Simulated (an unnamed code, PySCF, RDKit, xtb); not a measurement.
# Which structure has the formula C2H2BFLi+?, part 2 of 2

Given the formula C2H2BFLi+ (charge +1) and nothing else, which arrangement of the atoms is the most stable in the gas at 298.15 K, and what are its properties?

xtb, the unnamed code and PySCF; isolated molecules. The steps go on from the part before.

### Step 10. c974a at CCSD(T)/def2-TZVP

Input file input.yaml:

```yaml
crystal:
  periodic: [false, false, false]
  atoms:
    - {symbol: C, position_ang: [0.915415, -2.361101, 0.134343]}
    - {symbol: C, position_ang: [0.607610, -3.515026, 0.367069]}
    - {symbol: B, position_ang: [1.361666, -0.969474, -0.131543]}
    - {symbol: F, position_ang: [0.377089, -0.049289, -0.557061]}
    - {symbol: Li, position_ang: [-0.938176, 0.994162, -1.078533]}
    - {symbol: H, position_ang: [0.343198, -4.532204, 0.573577]}
    - {symbol: H, position_ang: [2.442784, -0.501056, -0.039357]}
basis:
  gaussian:
    orbitals: def2-TZVP
total_charge: 1
correlation:
  method: ccsd_t
  frozen_orbitals: {C: 1, B: 1, F: 1, Li: 0, H: 0}
```

The run is started by

```console
$ dft run input.yaml --threads 1 --pin off --max-ram 2610MiB --events-out events.jsonl --progress --plain --runs-dir runs
```

What it wrote, shortened:

```text
Warning: RAYON_NUM_THREADS=1 ignored (pool sized by the plan → 1); use --threads N
Functional definition: HF
  name "HF"
[...]
1048 factors; integrals over basis functions are off by at most 1.1e-3 eV
[...]
mean field -5670.27438010 eV, -208.3787400188 hartree, gradient 3.0e-6 eV, S^2 0.000000; 0 other end points of the search recorded, 0 dependent functions left out
4 core orbitals not correlated: weight in the atoms' cores, before any rotation towards them, 1.000 or more for the frozen orbitals, at most 0.000 for the correlated occupied ones
reference -5670.27438010 eV, -208.3787400188 hartree; 11, 11 occupied and 135, 135 virtual orbitals, 1048 factors
second order -18.08352234 eV of doubles, -0.00000000 eV of singles
cycle   1  -18.06844403 eV  change    1.5e-2 eV  update   1.0e-1
[...]
cycle  10  -18.64539755 eV  change    1.1e-5 eV  update   1.4e-5
perturbative correction -0.75467638 eV, -0.0277338454 hartree
Total energy: -5689.67445403 eV, -209.0916795857 hartree
```

Run time: 32 s. Hardware: 1 thread of Arm Neoverse V2, shared host; peak memory 1.1 GiB.

### Step 11. Putting it together

Energies in kcal/mol from c974a; G adds the thermal terms to the CCSD(T)/def2-TZVP energy. The columns left of the relaxed level are at the tight-binding geometries.

| label | SMILES | spin | GFN2-xTB | HF/STO-3G | r2SCAN-D4/def2-SVP | B3LYP/6-31G* | HF/def2-TZVP | MP2/def2-TZVP | CCSD(T)/def2-TZVP | G | share at equilibrium | T1 |
| --- | --- | --- | --- | --- | --- | --- | --- | --- | --- | --- | --- | --- |
| c974a | [Li][F][BH][C][CH] ‡ | singlet | 0.0 | 0.0 | 0.0 | 0.0 | 0.0 | 0.0 | 0.0 | 0.0 | 95.5 % | 0.013 |
| c254b | [Li][F][B]1[CH][CH]1 ‡ | singlet | 14.1 | -7.2 | -8.2 | -3.0 | -2.1 | -0.6 | -0.7 | 1.8 | 4.5 % | 0.011 |
| c974b | [F][BH][C]1[Li][CH]1 ‡ | singlet | 19.4 | 21.8 | 8.9 | 7.8 | 7.9 | 6.8 | 6.4 | 7.0 | < 0.1 % | 0.014 |

‡ marks the bonded skeleton alone, with all bonds drawn single: no Lewis structure was assigned that passes a check against the bond lengths.

Lowest found: c974a, `[Li][F][BH][C][CH]` ‡, a singlet of point group Cs. Bond lengths: C1–C2 1.217 Å, C1–B3 1.485 Å, B3–F4 1.413 Å, F4–Li5 1.758 Å, C2–H6 1.071 Å, B3–H7 1.182 Å. Angles: C2–C1–B3 177.1°, C1–B3–F4 117.0°, B3–F4–Li5 175.6°, C1–C2–H6 179.6°, C1–B3–H7 129.2°, F4–B3–H7 113.7°.

```xyz
7

C     0.9154   -2.3611    0.1343
C     0.6076   -3.5150    0.3671
B     1.3617   -0.9695   -0.1315
F     0.3771   -0.0493   -0.5571
Li   -0.9382    0.9942   -1.0785
H     0.3432   -4.5322    0.5736
H     2.4428   -0.5011   -0.0394
```

‡ marks the bonded skeleton alone, with all bonds drawn single: no Lewis structure was assigned that passes a check against the bond lengths.

### Step 12. Density, orbitals and dipole (PBE0/def2-TZVPD)

Input file input.yaml:

```yaml
crystal:
  periodic: [false, false, false]
  atoms:
    - symbol: C
      position_ang: [0.915415, -2.361101, 0.134343]
    - symbol: C
      position_ang: [0.607610, -3.515026, 0.367069]
    - symbol: B
      position_ang: [1.361666, -0.969474, -0.131543]
    - symbol: F
      position_ang: [0.377089, -0.049289, -0.557061]
    - symbol: Li
      position_ang: [-0.938176, 0.994162, -1.078533]
    - symbol: H
      position_ang: [0.343198, -4.532204, 0.573577]
    - symbol: H
      position_ang: [2.442784, -0.501056, -0.039357]
basis:
  gaussian:
    orbitals: def2-TZVPD
total_charge: 1
hamiltonian:
  xc: {name: PBE0}
output:
  forces: true
  orbitals: {seedname: orbitals}
```

The run is started by

```console
$ dft run input.yaml --threads 1 --pin off --max-ram 2610MiB --events-out events.jsonl --progress --plain --runs-dir runs
```

What it wrote, shortened:

```text
Warning: RAYON_NUM_THREADS=1 ignored (pool sized by the plan → 1); use --threads N
Functional definition: PBE0
  name "PBE0"
[...]
977 factors; their error is unknown
[...]
mean field -5693.82696786 eV, -209.2442816542 hartree, gradient 6.3e-5 eV, S^2 0.000000; 0 other end points of the search recorded, 0 dependent functions left out
[...]
reference -5693.82700160 eV, -209.2442828944 hartree; 15, 15 occupied and 171, 171 virtual orbitals, 977 factors
Total energy: -5693.82700160 eV, -209.2442828944 hartree
Atom 0 at     0.915415    -2.361101     0.134343 Å, force    -0.255412    -0.834865     0.162071 eV/Å
Atom 1 at     0.607610    -3.515026     0.367069 Å, force     0.233277     0.831054    -0.165343 eV/Å
Atom 2 at     1.361666    -0.969474    -0.131543 Å, force    -0.384163     0.342701    -0.161837 eV/Å
Atom 3 at     0.377089    -0.049289    -0.557061 Å, force     0.390688    -0.399471     0.177502 eV/Å
Atom 4 at    -0.938176     0.994162    -1.078533 Å, force    -0.036758     0.023897    -0.013226 eV/Å
Atom 5 at     0.343198    -4.532204     0.573577 Å, force     0.013477     0.049895    -0.010074 eV/Å
Atom 6 at     2.442784    -0.501056    -0.039357 Å, force     0.038891    -0.013211     0.010906 eV/Å
Dipole moment:    -1.192295     1.437621    -0.597405 e Å
```

Run time: 6 s. Hardware: 1 thread of Arm Neoverse V2, shared host.

### Step 13. Frequencies after a tight-binding relaxation (GFN2-xTB)

Input file start.xyz:

```xyz
7
c974a
C      0.915415    -2.361101     0.134343
C      0.607610    -3.515026     0.367069
B      1.361666    -0.969474    -0.131543
F      0.377089    -0.049289    -0.557061
Li    -0.938176     0.994162    -1.078533
H      0.343198    -4.532204     0.573577
H      2.442784    -0.501056    -0.039357
```

The run is started by

```console
$ xtb start.xyz --gfn 2 --ohess tight --chrg 1
```

What it wrote, shortened:

```text
* xtb version 6.7.1
[...]
          :  # basis functions                  22          :
[...]
          :  # electrons                        20          :
[...]
          :  Hamiltonian                  GFN2-xTB          :
[...]
          :  net charge                          1          :
          :  unpaired electrons                  0          :
[...]
   *** convergence criteria satisfied after 13 iterations ***
[...]
   *** GEOMETRY OPTIMIZATION CONVERGED AFTER 10 ITERATIONS ***
[...]
   *** convergence criteria satisfied after 3 iterations ***
[...]
         ::                     SUMMARY                     ::
         :::::::::::::::::::::::::::::::::::::::::::::::::::::
         :: total energy             -11.134027202126 Eh    ::
         :: gradient norm              0.000172144298 Eh/a0 ::
         :: HOMO-LUMO gap              3.546109660668 eV    ::
         ::.................................................::
         :: SCC energy               -11.309558749170 Eh    ::
         :: -> isotropic ES            0.145458551694 Eh    ::
         :: -> anisotropic ES         -0.005538964383 Eh    ::
         :: -> anisotropic XC          0.006652096857 Eh    ::
         :: -> dispersion             -0.002423948754 Eh    ::
         :: repulsion energy           0.175531547044 Eh    ::
         :: add. restraining           0.000000000000 Eh    ::
         :: total charge               1.000000000000 e     ::
         :::::::::::::::::::::::::::::::::::::::::::::::::::::
[...]
        10        2.0000           -0.5850614             -15.9203 (HOMO)
        11                         -0.4547439             -12.3742 (LUMO)
[...]
     #   Z          covCN         q      C6AA      α(0)
     1   6          1.887    -0.064    32.860     9.258
     2   6          1.909    -0.011    31.395     9.049
     3   5          2.591     0.374    16.614     6.930
     4   9          1.324    -0.264    11.905     4.077
     5   3          0.629     0.801    60.919    27.564
     6   1          0.928     0.151     1.388     1.842
     7   1          0.940     0.014     2.824     2.627
[...]
          | TOTAL ENERGY              -11.134027202106 Eh   |
          | TOTAL ENTHALPY            -11.092785568729 Eh   |
          | TOTAL FREE ENERGY         -11.128967592465 Eh   |
          | GRADIENT NORM               0.000171918934 Eh/α |
[...]
```

### Step 14. Electronic excitations (TD-PBE0/def2-SVPD)

An in-house driver calls PySCF's response routines at TD-PBE0/def2-SVPD; it has no typed input.

What it wrote:

```text
coarse grid: 6664 points
cycle   1  E = -208.9581185913  dE =  5.053e-01  |g| = 4.530e-01  |ddm| = 7.679e+00
cycle   2  E = -208.9369342607  dE =  2.118e-02  |g| = 5.834e-01  |ddm| = 1.336e+00
cycle   3  E = -208.9969724841  dE = -6.004e-02  |g| = 7.706e-02  |ddm| = 5.817e-01
cycle   4  E = -208.9978628844  dE = -8.904e-04  |g| = 4.463e-02  |ddm| = 1.242e-01
cycle   5  E = -208.9983552182  dE = -4.923e-04  |g| = 1.844e-02  |ddm| = 5.697e-02
cycle   6  E = -208.9984368185  dE = -8.160e-05  |g| = 1.432e-03  |ddm| = 2.025e-02
cycle   7  E = -208.9984374470  dE = -6.285e-07  |g| = 2.279e-04  |ddm| = 4.959e-03
final grid: 66824 points
cycle   8  E = -209.0158177405  dE = -9.291e-05  |g| = 9.826e-03  |ddm| = 6.561e-02
cycle   9  E = -209.0158057652  dE =  1.198e-05  |g| = 1.337e-02  |ddm| = 1.759e-02
cycle  10  E = -209.0158338929  dE = -2.813e-05  |g| = 7.821e-04  |ddm| = 9.293e-03
cycle  11  E = -209.0158340108  dE = -1.180e-07  |g| = 4.339e-04  |ddm| = 1.789e-03
cycle  12  E = -209.0158340423  dE = -3.146e-08  |g| = 2.594e-04  |ddm| = 6.147e-04
cycle  13  E = -209.0158340593  dE = -1.700e-08  |g| = 5.410e-05  |ddm| = 3.268e-04
cycle  14  E = -209.0158340602  dE = -9.085e-10  |g| = 7.352e-06  |ddm| = 9.683e-05
converged SCF energy = -209.0158340602

Static polarisability (au): isotropic 36.759, principal 25.034 29.457 55.788

Singlet excitations
state   eV       nm        f      main configurations
  1   4.2776    289.8   0.00050   H->L 0.99
  2   5.4390    228.0   0.06253   H-1->L 0.76, H->L+2 0.16
  3   6.5503    189.3   0.00189   H-1->L+1 0.56, H-1->L+2 0.41
  4   6.6349    186.9   0.05087   H->L+1 0.93
  5   6.8540    180.9   0.00752   H-2->L 0.98
  6   7.1921    172.4   0.00025   H-1->L+2 0.52, H-1->L+1 0.43
  7   8.1143    152.8   0.09873   H->L+3 0.84, H->L+2 0.10
  8   8.1797    151.6   0.00399   H->L+4 1.00

Triplet excitations (Tamm-Dancoff, eV): 3.7747 3.8948 5.1861
```

The roots found:

| excited state | energy (eV) | strength |
| --- | --- | --- |
| 1 | 4.278 | 0.0005 |
| 2 | 5.439 | 0.0625 |
| 3 | 6.550 | 0.0019 |
| 4 | 6.635 | 0.0509 |
| 5 | 6.854 | 0.0075 |
| 6 | 7.192 | 0.0003 |
| 7 | 8.114 | 0.0987 |
| 8 | 8.180 | 0.0040 |

### Step 15. NMR shieldings (GIAO PBE0/pcSseg-1)

An in-house driver calls PySCF's response routines at GIAO PBE0/pcSseg-1; it has no typed input.

What it wrote:

```text
coarse grid: 6664 points
cycle   1  E = -209.0828809291  dE =  5.354e-01  |g| = 4.862e-01  |ddm| = 2.238e+00
cycle   2  E = -209.0598041349  dE =  2.308e-02  |g| = 6.350e-01  |ddm| = 6.597e-01
cycle   3  E = -209.1244635647  dE = -6.466e-02  |g| = 7.470e-02  |ddm| = 3.429e-01
cycle   4  E = -209.1252327023  dE = -7.691e-04  |g| = 4.367e-02  |ddm| = 7.394e-02
cycle   5  E = -209.1256807329  dE = -4.480e-04  |g| = 1.950e-02  |ddm| = 3.681e-02
cycle   6  E = -209.1257700940  dE = -8.936e-05  |g| = 1.426e-03  |ddm| = 1.257e-02
cycle   7  E = -209.1257706705  dE = -5.765e-07  |g| = 2.010e-04  |ddm| = 1.473e-03
final grid: 66824 points
cycle   8  E = -209.1425258110  dE = -9.663e-05  |g| = 1.048e-02  |ddm| = 2.412e-02
cycle   9  E = -209.1425140685  dE =  1.174e-05  |g| = 1.421e-02  |ddm| = 1.211e-02
cycle  10  E = -209.1425418502  dE = -2.778e-05  |g| = 8.464e-04  |ddm| = 6.535e-03
cycle  11  E = -209.1425419689  dE = -1.187e-07  |g| = 5.022e-04  |ddm| = 9.638e-04
cycle  12  E = -209.1425420135  dE = -4.466e-08  |g| = 2.788e-04  |ddm| = 4.395e-04
cycle  13  E = -209.1425420330  dE = -1.945e-08  |g| = 5.025e-05  |ddm| = 2.023e-04
cycle  14  E = -209.1425420337  dE = -7.508e-10  |g| = 6.892e-06  |ddm| = 4.332e-05
converged SCF energy = -209.1425420337

GIAO shielding tensors (ppm)
atom      isotropic    diamagn.    paramagn.     s11        s22        s33       span
  0 C       97.926     256.196    -158.271      1.326      7.509    284.942    283.616
  1 C       54.444     259.331    -204.887    -24.470      0.067    187.734    212.204
  2 B       58.602     191.418    -132.815     -8.969     85.814     98.963    107.932
  3 F      271.652     476.007    -204.355    103.338    258.433    453.186    349.848
  4 Li      93.591      97.376      -3.785     89.326     90.422    101.027     11.701
  5 H       26.963      30.484      -3.521     23.602     23.703     33.584      9.982
  6 H       26.424      26.159       0.265     24.103     25.629     29.540      5.436
```

Isotropic shieldings (absolute, not shifts):

| atoms | shielding (ppm) |
| --- | --- |
| C1 | 97.9 |
| C2 | 54.4 |
| B3 | 58.6 |
| F4 | 271.7 |
| Li5 | 93.6 |
| H6 | 26.96 |
| H7 | 26.42 |

### Step 16. One electron fewer at the same geometry (PBE0/def2-TZVPD)

Input file input.yaml:

```yaml
crystal:
  periodic: [false, false, false]
  atoms:
    - {symbol: C, position_ang: [0.915415, -2.361101, 0.134343]}
    - {symbol: C, position_ang: [0.607610, -3.515026, 0.367069]}
    - {symbol: B, position_ang: [1.361666, -0.969474, -0.131543]}
    - {symbol: F, position_ang: [0.377089, -0.049289, -0.557061]}
    - {symbol: Li, position_ang: [-0.938176, 0.994162, -1.078533]}
    - {symbol: H, position_ang: [0.343198, -4.532204, 0.573577]}
    - {symbol: H, position_ang: [2.442784, -0.501056, -0.039357]}
basis:
  gaussian: {orbitals: def2-TZVPD}
total_charge: 2
magnetization: {spin_polarized: true, initial_magnetization: 1}
hamiltonian: {xc: pbe0}
```

The run is started by

```console
$ dft run input.yaml --threads 1 --pin off --max-ram 2610MiB --events-out events.jsonl --progress --plain --runs-dir runs
```

What it wrote:

```text
Warning: RAYON_NUM_THREADS=1 ignored (pool sized by the plan → 1); use --threads N
[... 2 set-up lines as earlier in the session ...]
  parameter a = 0.25
  parameter kappa = 0.804
  parameter beta = 0.06672455060314922
  exchange = (1 - a)*pbe_x(kappa = kappa, mu = beta*pi^2/3) + a*exact_x
  correlation = pbe_c(beta = beta)
977 factors; their error is unknown
mean field evaluation 1: about -5659.5852 eV, gradient 7.7e1 eV
mean field evaluation 2: about -5596.2132 eV, gradient 1.4e2 eV
mean field evaluation 4: about -5676.0896 eV, gradient 1.9e1 eV
mean field evaluation 8: about -5678.7570 eV, gradient 4.7e-1 eV
mean field evaluation 16: about -5678.7606 eV, gradient 1.8e-3 eV
mean field evaluation 32: about -5678.6574 eV, gradient 5.7e-1 eV
mean field -5678.76056314 eV, -208.6906014933 hartree, gradient 1.9e-5 eV, S^2 0.753123; 2 other end points of the search recorded, 0 dependent functions left out
reference -5678.76059209 eV, -208.6906025570 hartree; 15, 14 occupied and 171, 172 virtual orbitals, 977 factors
Total energy: -5678.76059209 eV, -208.6906025570 hartree
```

It took 19 s on 1 thread of Arm Neoverse V2, shared host; peak memory 0.53 GiB.

Difference from the parent: 15.07 eV.

### Step 17. One electron more at the same geometry (PBE0/def2-TZVPD)

Changes to input.yaml since step 16:

```diff
@@ -11,5 +11,11 @@
 basis:
-  gaussian: {orbitals: def2-TZVPD}
-total_charge: 2
-magnetization: {spin_polarized: true, initial_magnetization: 1}
-hamiltonian: {xc: pbe0}
+  gaussian:
+    orbitals: def2-TZVPD
+total_charge: 0
+magnetization:
+  spin_polarized: true
+  initial_magnetization: 1
+hamiltonian:
+  xc: {name: PBE0}
+scf:
+  lower_state_search: off
```

The run is started by

```console
$ dft run input.yaml --threads 1 --pin off --max-ram 2610MiB --events-out events.jsonl --progress --plain --runs-dir runs
```

What it wrote, shortened:

```text
Warning: RAYON_NUM_THREADS=1 ignored (pool sized by the plan → 1); use --threads N
[... 2 set-up lines as earlier in the session ...]
[...]
977 factors; their error is unknown
[...]
mean field -5698.52153692 eV, -209.4168038851 hartree, gradient 2.2e-6 eV, S^2 0.753667; 0 other end points of the search recorded, 0 dependent functions left out
reference -5698.52157813 eV, -209.4168053997 hartree; 16, 15 occupied and 170, 171 virtual orbitals, 977 factors
Total energy: -5698.52157813 eV, -209.4168053997 hartree
Checks for a lower state left out: stability, starts, cluster_reference, orbital_swaps, neighbouring_geometries, increment
```

Wall time 18 s (1 thread of Arm Neoverse V2, shared host); peak memory 0.52 GiB.

Parent less the species with the added electron: 4.69 eV.

### Step 18. The triplet at the same geometry (PBE0/def2-TZVPD)

Input file input.yaml:

```yaml
crystal:
  periodic: [false, false, false]
  atoms:
    - symbol: C
      position_ang: [0.915415, -2.361101, 0.134343]
    - symbol: C
      position_ang: [0.607610, -3.515026, 0.367069]
    - symbol: B
      position_ang: [1.361666, -0.969474, -0.131543]
    - symbol: F
      position_ang: [0.377089, -0.049289, -0.557061]
    - symbol: Li
      position_ang: [-0.938176, 0.994162, -1.078533]
    - symbol: H
      position_ang: [0.343198, -4.532204, 0.573577]
    - symbol: H
      position_ang: [2.442784, -0.501056, -0.039357]
basis:
  gaussian:
    orbitals: def2-TZVPD
total_charge: 1
magnetization:
  spin_polarized: true
  initial_magnetization: 2
hamiltonian:
  xc: pbe0
```

The run is started by

```console
$ dft run input.yaml --threads 1 --pin off --max-ram 2610MiB --events-out events.jsonl --progress --plain --runs-dir runs
```

What it wrote, shortened:

```text
Warning: RAYON_NUM_THREADS=1 ignored (pool sized by the plan → 1); use --threads N
[... 7 set-up lines as earlier in the session ...]
977 factors; their error is unknown
mean field evaluation 1: about -5678.7017 eV, gradient 5.5e1 eV
mean field evaluation 2: about -5670.4759 eV, gradient 7.5e1 eV
mean field evaluation 4: about -5689.6692 eV, gradient 5.0e0 eV
mean field evaluation 8: about -5689.8248 eV, gradient 1.1e-1 eV
mean field evaluation 16: about -5689.8307 eV, gradient 5.3e-4 eV
mean field evaluation 32: about -5689.9692 eV, gradient 1.6e-1 eV
mean field -5689.97476244 eV, -209.1027157163 hartree, gradient 1.1e-6 eV, S^2 2.006780; 2 other end points of the search recorded, 0 dependent functions left out
reference -5689.97479863 eV, -209.1027170464 hartree; 16, 14 occupied and 170, 172 virtual orbitals, 977 factors
Total energy: -5689.97479863 eV, -209.1027170464 hartree
```

It took 57 s on 1 thread of Arm Neoverse V2, shared host; peak memory 0.54 GiB.

It lies 3.85 eV above the singlet.

### Step 19. Stability of the closed-shell solution (PBE0/def2-SVP)

Input file job.py:

```python
from pyscf import gto, dft

mol = gto.M(
    atom='''
C    0.915415  -2.361101   0.134343
C    0.607610  -3.515026   0.367069
B    1.361666  -0.969474  -0.131543
F    0.377089  -0.049289  -0.557061
Li  -0.938176   0.994162  -1.078533
H    0.343198  -4.532204   0.573577
H    2.442784  -0.501056  -0.039357
''',
    verbose=3,
    charge=1,
    max_memory=1860,
    basis='def2-svp',
)

myscf = dft.RKS(mol)
myscf.xc = 'pbe0'
myscf = myscf.density_fit(auxbasis='def2-universal-jkfit')
myscf.max_cycle = 100
myscf.grids.level = 3
myscf.kernel()
if not myscf.converged:
    myscf = myscf.newton().run(myscf.mo_coeff, myscf.mo_occ)

e_final = myscf.e_tot
print('E(%s) = %.9f' % ('PBE0', e_final))
mo_i, mo_e, stable_i, stable_e = myscf.stability(internal=True, external=True, return_status=True)
print('stable: internal', stable_i, 'external', stable_e)
```

The run is started by

```console
$ OMP_NUM_THREADS=1 python job.py
```

What it wrote:

```text
converged SCF energy = -209.008456794687
E(PBE0) = -209.008456795
<class 'pyscf.df.df_jk.DFRKS'> wavefunction is stable in the internal stability analysis
<class 'pyscf.df.df_jk.DFRKS'> wavefunction is stable in the real -> complex stability analysis
<class 'pyscf.df.df_jk.DFRKS'> wavefunction is stable in the RHF/RKS -> UHF/UKS stability analysis
stable: internal True external True
```

### Step 20. Outcome

This closing draws on all 2 parts.

| quantity | value |
| --- | --- |
| lowest structure found | [Li][F][BH][C][CH] ‡, singlet, Cs |
| next finalist | [Li][F][B]1[CH][CH]1 ‡, singlet, 1.8 kcal/mol higher in G |
| share at equilibrium, among the finalists | 95.5 % |
| funnel | 134 starts, 42 minima at GFN2-xTB, 8 screening runs, 3 relaxed, 3 ranked |
| harmonic wavenumbers, lowest and highest (B3LYP/6-31G*) | 41 and 3460 cm⁻¹ |
| rotational constants, same geometry | 0.7601, 0.0987, 0.08736 cm⁻¹ |
| HOMO energy (PBE0/def2-TZVPD) | -12.55 eV |
| LUMO energy (PBE0/def2-TZVPD) | -6.35 eV |
| HOMO–LUMO gap (PBE0/def2-TZVPD) | 6.20 eV |
| lowest excitation (TD-PBE0/def2-SVPD) | 4.28 eV (f = 0.001) |
| strongest of the states computed, same level | 8.11 eV (f = 0.099) |
| lowest triplet excitation, same level, Tamm-Dancoff | 3.77 eV |
| vertical ionisation energy | 15.07 eV |
| vertical recombination energy (electron added) | 4.69 eV |
| vertical triplet less singlet | +3.85 eV |

In words: The lowest structure found is `[Li][F][BH][C][CH]` ‡. Its margin of 1.8 kcal/mol is inside the likely error of CCSD(T)/def2-TZVP with harmonic terms (about 2 kcal/mol), so the order of the first two is not settled. The thermal terms turn the order: in electronic energy alone `[Li][F][B]1[CH][CH]1` ‡ is lowest. GFN2-xTB already puts its bonding pattern lowest among the structures in one piece; HF/STO-3G, r2SCAN-D4/def2-SVP, B3LYP/6-31G*, HF/def2-TZVP and MP2/def2-TZVP favour the singlet [Li][F][B]1[CH][CH]1 ‡. The search is not exhaustive (a finite list of starts, one conformer a finalist), so a lower isomer can't be ruled out. Patterns outside the rules of the enumeration were met only by chance. Bonds to the alkali or alkaline-earth atom are largely ionic, and its place along soft bends is ill-defined.

‡ marks the bonded skeleton alone, with all bonds drawn single: no Lewis structure was assigned that passes a check against the bond lengths.
